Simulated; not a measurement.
**SnH2: the cell at several levels of theory**

Cell and atoms of fluorite SnH2 are relaxed in turn with PBE and r2SCAN. This is a trial cell built on a prototype, not taken from a measured structure, and it needn't be the compound's ground state.

Program: an electronic-structure code. PAW datasets, plane waves, zero pressure. Values at 0 K without nuclear motion; spin polarisation is off, and the phase may be a hypothetical one.

**1. The structure to begin with**

This is the cell as the run starts from it, not yet at rest; its lengths are not the crystal's.

It is cubic, Fm-3m (No. 225); a = 4.292 Å in the conventional setting, 6.59 Å³ an atom. Around Sn lie 8 H at 1.86 Å; around H lie 4 Sn at 1.86 Å.

Coordinates:

```
CELL_PARAMETERS angstrom
0.00000 2.14620 2.14620
2.14620 0.00000 2.14620
2.14620 2.14620 0.00000
ATOMIC_POSITIONS crystal
Sn 0.00000 0.00000 0.00000
H 0.25000 0.25000 0.25000
H 0.75000 0.75000 0.75000
```

**2. PBE: cell and atoms**

input.yaml

```yaml
crystal:
  lattice:
    - [0.0, 2.1461958874, 2.1461958874]
    - [2.1461958874, 0.0, 2.1461958874]
    - [2.1461958874, 2.1461958874, 0.0]
  atoms:
    - { symbol: Sn, position: [0.0, 0.0, 0.0] }
    - { symbol: H, position: [0.25, 0.25, 0.25] }
    - { symbol: H, position: [0.75, 0.75, 0.75] }
kpoints:
  mp_grid: { grid: [10, 10, 10] }
hamiltonian:
  xc: pbe
scf:
  occupations: { method: fermi_dirac, width: 0.02 }
relax:
  f_tol: 0.005
  cell: {}
```

Run with:

```sh
dft run input.yaml --threads 4 --pin off --max-ram 7372MiB --backend cpu --events-out ev --progress --plain --runs-dir out
```

The log of the run:

```text
Warning: RAYON_NUM_THREADS=4 ignored (pool sized by the plan → 4); use --threads N
Engine: dft, x86_64-unknown-linux-gnu
Pseudopotentials: kind: paw
Pseudopotential: Sn, paw, valence charge 14, recommended cutoff 420 eV (normal), Sn.paw
Pseudopotential: H, paw, valence charge 1, recommended cutoff 420 eV (normal), H.paw
Functional definition: PBE
  parameter kappa = 0.804
  parameter beta = 0.06672455060314922
  exchange = pbe_x(kappa = kappa, mu = beta*pi^2/3)
  correlation = pbe_c(beta = beta)
Crystal: 3 atoms, lattice volume = 19.771 Å³
Basis set: ecut = 420 eV, 387 PW (Γ), exchange–correlation on 48×48×48 points (8 copies of the dense FFT grid, shifted against one another)
Bands: 12, of which v1, the nominal top of the filled ones, is band 8 counted from 1 (7 counted from 0)
Symmetry: 48 space group operations
Space group: Fm-3m (ITA 225), of the structure as read, at distance tolerance 2.7e-5 Å
k-points: 47 of 1000
Non-local potential: Sn, projectors of the file, l = 0: 2, l = 1: 2, l = 2: 2, l = 3: 2
Non-local potential: H, projectors of the file, l = 0: 2, l = 1: 1
PAW form: soft (Blöchl's): semilocal exchange-correlation on the pseudo side does not see the compensation charge
PAW one-centre angular grid: Sn, 590 points (default); XC on 64 Gauss nodes
PAW one-centre angular grid: H, 110 points (default); XC on 64 Gauss nodes
Initial density: superposition of atomic densities (neutral atoms: chi_scale 0, normalization atom), corrected by the library's trained network
Initial wavefunctions: pseudopotential atomic-orbital guess
Functional: x = pbe(κ = 0.804, μ = 0.2195149727645171), c = pbe(β = 0.06672455060314922)
SCF iter   1: F=—  HF=-6050.370189 eV  |F-HF|=—  |Δ(HF+E_count)|=         —  Δρ=6.83e-3  dr2=8.59e-3  ethr=1.77e-3  ⟨swp⟩=5.9  Hψ=3188  notcnv=0
preconditioner: auto → none  [insulator: Δε(μ)=0.212 eV  Ē_g=23.820 eV  σ=0.020 eV  W_gap=0.85  n_scr=8 (ndim 8)  ℏωp=33.4 eV  f_vac=0.000  D(μ)=0.60/eV (n_scr^D=0)  ε∞_Penn≈3.0]
SCF iter   2: F=—  HF=-6050.368969 eV  |F-HF|=—  |Δ(HF+E_count)|=   1.22e-3  Δρ=3.24e-3  dr2=1.63e-3  ethr=5.37e-5  ⟨swp⟩=2.4  Hψ=1213  notcnv=0  defer=18
SCF iter   3: F=—  HF=-6050.369325 eV  |F-HF|=—  |Δ(HF+E_count)|=   3.56e-4  Δρ=3.74e-4  dr2=1.51e-5  ethr=1.02e-5  ⟨swp⟩=2.9  Hψ=889  notcnv=0  defer=18
SCF iter   4: F=—  HF=-6050.369335 eV  |F-HF|=—  |Δ(HF+E_count)|=   1.01e-5  Δρ=5.09e-5  dr2=2.13e-7  ethr=9.46e-8  ⟨swp⟩=2.6  Hψ=913  notcnv=0  defer=18
SCF iter   5: F=—  HF=-6050.369335 eV  |F-HF|=—  |Δ(HF+E_count)|=   2.22e-8  Δρ=2.93e-5  dr2=1.13e-7  ethr=1.33e-9  ⟨swp⟩=2.0  Hψ=928  notcnv=0  defer=18
SCF iter   6: F=-6050.369335 eV  HF=-6050.369335 eV  |F-HF|=2.07e-8  |Δ(HF+E_count)|=   6.28e-8  Δρ=1.13e-5  dr2=1.68e-8  ethr=6.25e-10  ⟨swp⟩=4.3  Hψ=1639  notcnv=0
SCF 1 converged in 6 iterations: F = -6050.369335 eV  dr2 = 1.68e-8
relax step   1: F+E_penalty+E_count = -6050.36933479 eV  Δ(F+E_penalty+E_count) = +0.000e0 eV  max|allowed force component| = 7.710e-19 eV/Å  Δτ_max = 0.0000 Å  P = +125.576 GPa  Ω = 19.771 Å³  (6 SCF iters, dr2 threshold 1.00e-7 eV, accepted)
Crystal: 3 atoms, lattice volume = 22.806 Å³
Basis set: ecut = 420 eV, 459 PW (Γ), exchange–correlation on 48×48×48 points (8 copies of the dense FFT grid, shifted against one another)
Initial density: handed on by an earlier stage of this run
Initial wavefunctions: those handed on with the density
iter 1 solved again at ethr=3.27e-4 eV; its pass at ethr=3.10e-3 eV (dr2=5.23e-2 eV) is discarded
SCF iter   1: F=—  HF=-6052.194850 eV  |F-HF|=—  |Δ(HF+E_count)|=         —  Δρ=1.70e-2  dr2=5.33e-2  ethr=3.27e-4  ⟨swp⟩=1.1  Hψ=4450  notcnv=0
preconditioner: auto → none  [insulator: Δε(μ)=0.211 eV  Ē_g=23.004 eV  σ=0.020 eV  W_gap=0.86  n_scr=8 (ndim 8)  ℏωp=31.1 eV  f_vac=0.000  D(μ)=0.60/eV (n_scr^D=0)  ε∞_Penn≈2.8]
SCF iter   2: F=—  HF=-6052.174667 eV  |F-HF|=—  |Δ(HF+E_count)|=   2.02e-2  Δρ=5.13e-3  dr2=4.52e-3  ethr=3.27e-4  ⟨swp⟩=2.7  Hψ=875  notcnv=0
SCF iter   3: F=—  HF=-6052.172841 eV  |F-HF|=—  |Δ(HF+E_count)|=   1.83e-3  Δρ=3.73e-4  dr2=3.22e-5  ethr=2.82e-5  ⟨swp⟩=2.6  Hψ=892  notcnv=0
SCF iter   4: F=—  HF=-6052.172840 eV  |F-HF|=—  |Δ(HF+E_count)|=   1.08e-6  Δρ=1.19e-4  dr2=1.23e-6  ethr=2.01e-7  ⟨swp⟩=2.3  Hψ=904  notcnv=0
SCF iter   5: F=-6052.172844 eV  HF=-6052.172844 eV  |F-HF|=1.37e-8  |Δ(HF+E_count)|=   3.87e-6  Δρ=7.94e-6  dr2=1.05e-8  ethr=1.87e-9  ⟨swp⟩=4.9  Hψ=1758  notcnv=0
SCF 2 converged in 5 iterations: F = -6052.172844 eV  dr2 = 1.05e-8
relax step   2: F+E_penalty+E_count = -6052.17284368 eV  Δ(F+E_penalty+E_count) = -1.804e0 eV  max|allowed force component| = 2.397e-18 eV/Å  Δτ_max = 0.0000 Å  P = +71.021 GPa  Ω = 22.806 Å³  energy of the carried Pulay correction = -9.198e-3 eV  (5 SCF iters, dr2 threshold 3.00e-7 eV, accepted)
Crystal: 3 atoms, lattice volume = 26.137 Å³
Basis set: ecut = 420 eV, 531 PW (Γ), exchange–correlation on 48×48×48 points (8 copies of the dense FFT grid, shifted against one another)
iter 1 solved again at ethr=2.49e-4 eV; its pass at ethr=3.10e-3 eV (dr2=3.99e-2 eV) is discarded
SCF iter   1: F=—  HF=-6053.272146 eV  |F-HF|=—  |Δ(HF+E_count)|=         —  Δρ=1.33e-2  dr2=4.01e-2  ethr=2.49e-4  ⟨swp⟩=1.0  Hψ=4684  notcnv=0
preconditioner: auto → none  [insulator: Δε(μ)=0.116 eV  Ē_g=22.115 eV  σ=0.020 eV  W_gap=0.70  n_scr=8 (ndim 8)  ℏωp=29.1 eV  f_vac=0.000  D(μ)=0.54/eV (n_scr^D=0)  ε∞_Penn≈2.7]
SCF iter   2: F=—  HF=-6053.257500 eV  |F-HF|=—  |Δ(HF+E_count)|=   1.46e-2  Δρ=3.86e-3  dr2=3.16e-3  ethr=2.49e-4  ⟨swp⟩=2.5  Hψ=852  notcnv=0
SCF iter   3: F=—  HF=-6053.256357 eV  |F-HF|=—  |Δ(HF+E_count)|=   1.14e-3  Δρ=3.36e-4  dr2=2.77e-5  ethr=1.97e-5  ⟨swp⟩=2.9  Hψ=1074  notcnv=0
SCF iter   4: F=—  HF=-6053.256362 eV  |F-HF|=—  |Δ(HF+E_count)|=   5.49e-6  Δρ=1.18e-4  dr2=2.24e-6  ethr=1.73e-7  ⟨swp⟩=2.4  Hψ=901  notcnv=0
SCF iter   5: F=-6053.256365 eV  HF=-6053.256365 eV  |F-HF|=7.13e-10  |Δ(HF+E_count)|=   3.25e-6  Δρ=4.99e-6  dr2=5.37e-9  ethr=1.87e-9  ⟨swp⟩=4.8  Hψ=1799  notcnv=0
SCF 3 converged in 5 iterations: F = -6053.256365 eV  dr2 = 5.37e-9
relax step   3: F+E_penalty+E_count = -6053.25636535 eV  Δ(F+E_penalty+E_count) = -1.084e0 eV  max|allowed force component| = 7.951e-19 eV/Å  Δτ_max = 0.0000 Å  P = +37.533 GPa  Ω = 26.137 Å³  energy of the carried Pulay correction = -1.791e-2 eV  (5 SCF iters, dr2 threshold 3.00e-7 eV, accepted)
[... from here on, the SCF cycles and remarks between the steps are left out ...]
relax step   4: F+E_penalty+E_count = -6053.87967543 eV  Δ(F+E_penalty+E_count) = -6.233e-1 eV  max|allowed force component| = 2.156e-18 eV/Å  Δτ_max = 0.0000 Å  P = +18.585 GPa  Ω = 29.841 Å³  energy of the carried Pulay correction = -2.624e-2 eV  (5 SCF iters, dr2 threshold 3.00e-7 eV, accepted)
relax step   5: F+E_penalty+E_count = -6054.16513977 eV  Δ(F+E_penalty+E_count) = -2.855e-1 eV  max|allowed force component| = 2.409e-18 eV/Å  Δτ_max = 0.0000 Å  P = +5.096 GPa  Ω = 33.915 Å³  energy of the carried Pulay correction = -3.413e-2 eV  (5 SCF iters, dr2 threshold 3.00e-7 eV, accepted)
relax step   6: F+E_penalty+E_count = -6054.19165208 eV  Δ(F+E_penalty+E_count) = -2.651e-2 eV  max|allowed force component| = 3.361e-18 eV/Å  Δτ_max = 0.0000 Å  P = +0.005 GPa  Ω = 35.757 Å³  energy of the carried Pulay correction = -3.734e-2 eV  (5 SCF iters, dr2 threshold 3.00e-7 eV, accepted)
relax step   7: F+E_penalty+E_count = -6054.34569306 eV  Δ(F+E_penalty+E_count) = -1.540e-1 eV  max|allowed force component| = 3.084e-18 eV/Å  Δτ_max = 0.0000 Å  P = +4.677 GPa  Ω = 35.757 Å³  stress off target by 4.68e0 GPa  SCF on the basis re-selected at this cell (its energy is not comparable with the rows above)  (6 SCF iters)
relax step   8: F+E_penalty+E_count = -6054.37790581 eV  Δ(F+E_penalty+E_count) = -3.221e-2 eV  max|allowed force component| = 1.927e-18 eV/Å  Δτ_max = 0.0000 Å  P = +1.514 GPa  Ω = 37.571 Å³  energy of the carried Pulay correction = -1.608e-3 eV  (5 SCF iters, dr2 threshold 3.00e-7 eV, accepted)
relax step   9: F+E_penalty+E_count = -6054.38279501 eV  Δ(F+E_penalty+E_count) = -4.889e-3 eV  max|allowed force component| = 3.855e-18 eV/Å  Δτ_max = 0.0000 Å  P = +0.334 GPa  Ω = 38.574 Å³  energy of the carried Pulay correction = -2.658e-3 eV  (4 SCF iters, dr2 threshold 3.00e-7 eV, accepted)
relax step  10: F+E_penalty+E_count = -6054.38262854 eV  Δ(F+E_penalty+E_count) = +1.665e-4 eV  max|allowed force component| = 1.253e-18 eV/Å  Δτ_max = 0.0000 Å  P = -0.120 GPa  Ω = 38.922 Å³  energy of the carried Pulay correction = -3.051e-3 eV  (4 SCF iters, dr2 threshold 2.79e-7 eV, accepted)
relax step  11: F+E_penalty+E_count = -6054.38277044 eV  Δ(F+E_penalty+E_count) = -1.419e-4 eV  max|allowed force component| = 5.782e-19 eV/Å  Δτ_max = 0.0000 Å  P = -0.003 GPa  Ω = 38.829 Å³  energy of the carried Pulay correction = -2.945e-3 eV  (3 SCF iters, dr2 threshold 3.61e-8 eV, accepted)
Basis set: ecut = 420 eV, 749 PW (Γ), exchange–correlation on 54×54×54 points (8 copies of the dense FFT grid, shifted against one another)
iter 1 solved again at ethr=1.71e-7 eV; its pass at ethr=3.10e-3 eV (dr2=2.73e-5 eV) is discarded
SCF iter   1: F=—  HF=-6054.385024 eV  |F-HF|=—  |Δ(HF+E_count)|=         —  Δρ=2.87e-4  dr2=2.47e-6  ethr=1.71e-7  ⟨swp⟩=3.0  Hψ=4738  notcnv=0
preconditioner: auto → none  [insulator: Δε(μ)=0.100 eV  Ē_g=20.060 eV  σ=0.020 eV  W_gap=0.65  n_scr=14 (ndim 8)  ℏωp=23.8 eV  f_vac=0.007  D(μ)=0.99/eV (n_scr^D=8)  ε∞_Penn≈2.4]
SCF iter   2: F=—  HF=-6054.385250 eV  |F-HF|=—  |Δ(HF+E_count)|=   2.26e-4  Δρ=1.41e-4  dr2=4.87e-7  ethr=1.54e-8  ⟨swp⟩=3.0  Hψ=940  notcnv=0
SCF iter   3: F=—  HF=-6054.385321 eV  |F-HF|=—  |Δ(HF+E_count)|=   7.11e-5  Δρ=2.60e-5  dr2=2.21e-8  ethr=3.04e-9  ⟨swp⟩=2.0  Hψ=700  notcnv=0
SCF iter   4: F=—  HF=-6054.385323 eV  |F-HF|=—  |Δ(HF+E_count)|=   2.21e-6  Δρ=1.86e-6  dr2=3.25e-10  ethr=1.38e-10  ⟨swp⟩=2.0  Hψ=935  notcnv=0
SCF iter   5: F=-6054.385323 eV  HF=-6054.385323 eV  |F-HF|=7.82e-11  |Δ(HF+E_count)|=   1.86e-9  Δρ=2.74e-7  dr2=1.28e-11  ethr=1.00e-12  ⟨swp⟩=5.9  Hψ=2149  notcnv=0
SCF 12 converged in 5 iterations: F = -6054.385323 eV  dr2 = 1.28e-11
relax step  12: F+E_penalty+E_count = -6054.38532328 eV  Δ(F+E_penalty+E_count) = -2.553e-3 eV  max|allowed force component| = 1.446e-18 eV/Å  Δτ_max = 0.0000 Å  P = -0.042 GPa  Ω = 38.829 Å³  stress off target by 4.24e-2 GPa  SCF on the basis re-selected at this cell (its energy is not comparable with the rows above)  (5 SCF iters)
basis re-selected at this cell: Δ(F+E_penalty+E_count) = -2.553e-3 eV, ΔP = -0.039 GPa vs the last step (what re-selecting the basis moved, of the pressure what is left beyond the Pulay correction that the steps carried, after the strain that the cell walked since its last selection, with what the two solves' SCF thresholds leave and, on support functions, any second-order correction that the steps lacked; it is no measure of the basis error at this ecutwfc). The dense FFT grid was sized anew with the basis: this SCF ran on 27×27×27 points, the steps before it on 25×25×25, so part of this shift can come from that change (see relax.cell in the input reference). This SCF's stress stands 4.24e-2 GPa from its target on what of the cell is left free (relax.cell.stress_tol is 5.00e-2 GPa) and its largest allowed force component is 1.45e-18 eV/Å (relax.f_tol is 5.00e-3 eV/Å): within both
SCF converged after 5 iterations
Free energy (F): -6054.385323 eV
Harris-Foulkes:  -6054.385323 eV  (|F-HF|=7.82e-11)
Internal energy: -6054.384088 eV  (E = F + TS)
E sigma→0 (E₀):  -6054.384706 eV
Entropy (-TS):   -0.001235 eV (-0.412 meV/atom)
Fermi energy:    7.760629 eV
--- Per-component energies (eV) ---
  E_band       = -123.719200
  E_kinetic    = 210.893295
  E_local      = -1008.619099  (includes V_loc(G=0)·N_el)
  E_nonlocal   = -30.259103
  E_hartree    = 587.396675
  E_xc         = -400.444949
  E_vxc        = -118.849224  (∫ρ·V_xc dr)
  E_paw        = -4134.355222  (= ΣΔE_a)
  E_vpaw       = -351.676187  (= ΣTr[D̂ρ^β])
  E_aug_tail   = -0.002243  (compensation charges beyond the density's cutoff)
  E_ewald      = -1278.993441
  E_smearing   = -0.001235  (= −TS)
  E_closure    = -0.000000  (closes the sum)
  Σ components = -6054.385323   (vs F -6054.385323, Δ=0.00e0)
--- Forces (eV/Å), atoms counted from 1 ---
  atom   1  Sn     0.00000000    -0.00000000    -0.00000000
  atom   2  H     -0.00000000     0.00000000     0.00000000
  atom   3  H      0.00000000     0.00000000     0.00000000
  max |Σ_I F_I| component: 1.73e-18 eV/Å
--- Stress (GPa, compression-positive) ---
       -0.042438       0.000000       0.000000
        0.000000      -0.042438       0.000000
        0.000000       0.000000      -0.042438
  P = ⅓ Tr σ = -0.0424 GPa (-0.424 kbar)
--- Relaxed structure (10 steps of the walk, 10 accepted, 2 SCFs on fresh bases) ---
  F+E_penalty+E_count = -6054.38532328 eV   max|allowed force component| = 1.446e-18 eV/Å   (the final SCF, on the basis selected at the relaxed cell)
  cell:  # Å, volume = 38.8295 Å³
    - [-5.095368458084093e-34, 2.687677130800021, 2.687677130800021]
    - [2.687677130800021, -2.751501255244769e-33, 2.687677130800021]
    - [2.687677130800021, 2.687677130800021, 8.662132455922504e-34]
  atoms:
    - { symbol: Sn, position: [2.024142500454915e-34, -2.1947813740233586e-34, -1.8885538756602775e-35] }
    - { symbol: H, position: [0.25, 0.25, 0.25] }
    - { symbol: H, position: [0.7500000000000001, 0.7500000000000001, 0.7500000000000001] }
```

Run time: 6.4 s. Hardware: 4 threads of Intel Xeon Platinum 8259CL at 2.50GHz (Skylake/Cascade Lake), shared host; peak memory 0.39 GiB.

Step by step:

```tsv
step	energy change (meV/atom)	largest force (eV/Å)	pressure (GPa)	volume (Å³/atom)
1	0.0	0.0000	125.58	6.590
2	-601.2	0.0000	71.02	7.602
3	-962.3	0.0000	37.53	8.712
4	-1170.1	0.0000	18.59	9.947
5	-1265.3	0.0000	5.10	11.305
6	-1274.1	0.0000	0.01	11.919
7	-1325.5	0.0000	4.68	11.919
8	-1336.2	0.0000	1.51	12.524
9	-1337.8	0.0000	0.33	12.858
10	-1337.8	0.0000	-0.12	12.974
11	-1337.8	0.0000	0.00	12.943
12	-1338.7	0.0000	-0.04	12.943
```

Steps 7, 12 solve the same cell on a plane-wave basis chosen anew, so the energy can jump there without a move.

The table lists every geometry solved, with passes on a fresh basis, whose energies don't compare exactly with the rows above.

```
                       before   after    change
                a (Å)   4.292   5.375  +25.23 %
     volume (Å³/atom)   6.590  12.943  +96.39 %
shortest distance (Å)   1.859   2.328  +25.23 %
          space group   Fm-3m   Fm-3m      same
```

[end of part 1 of 2]
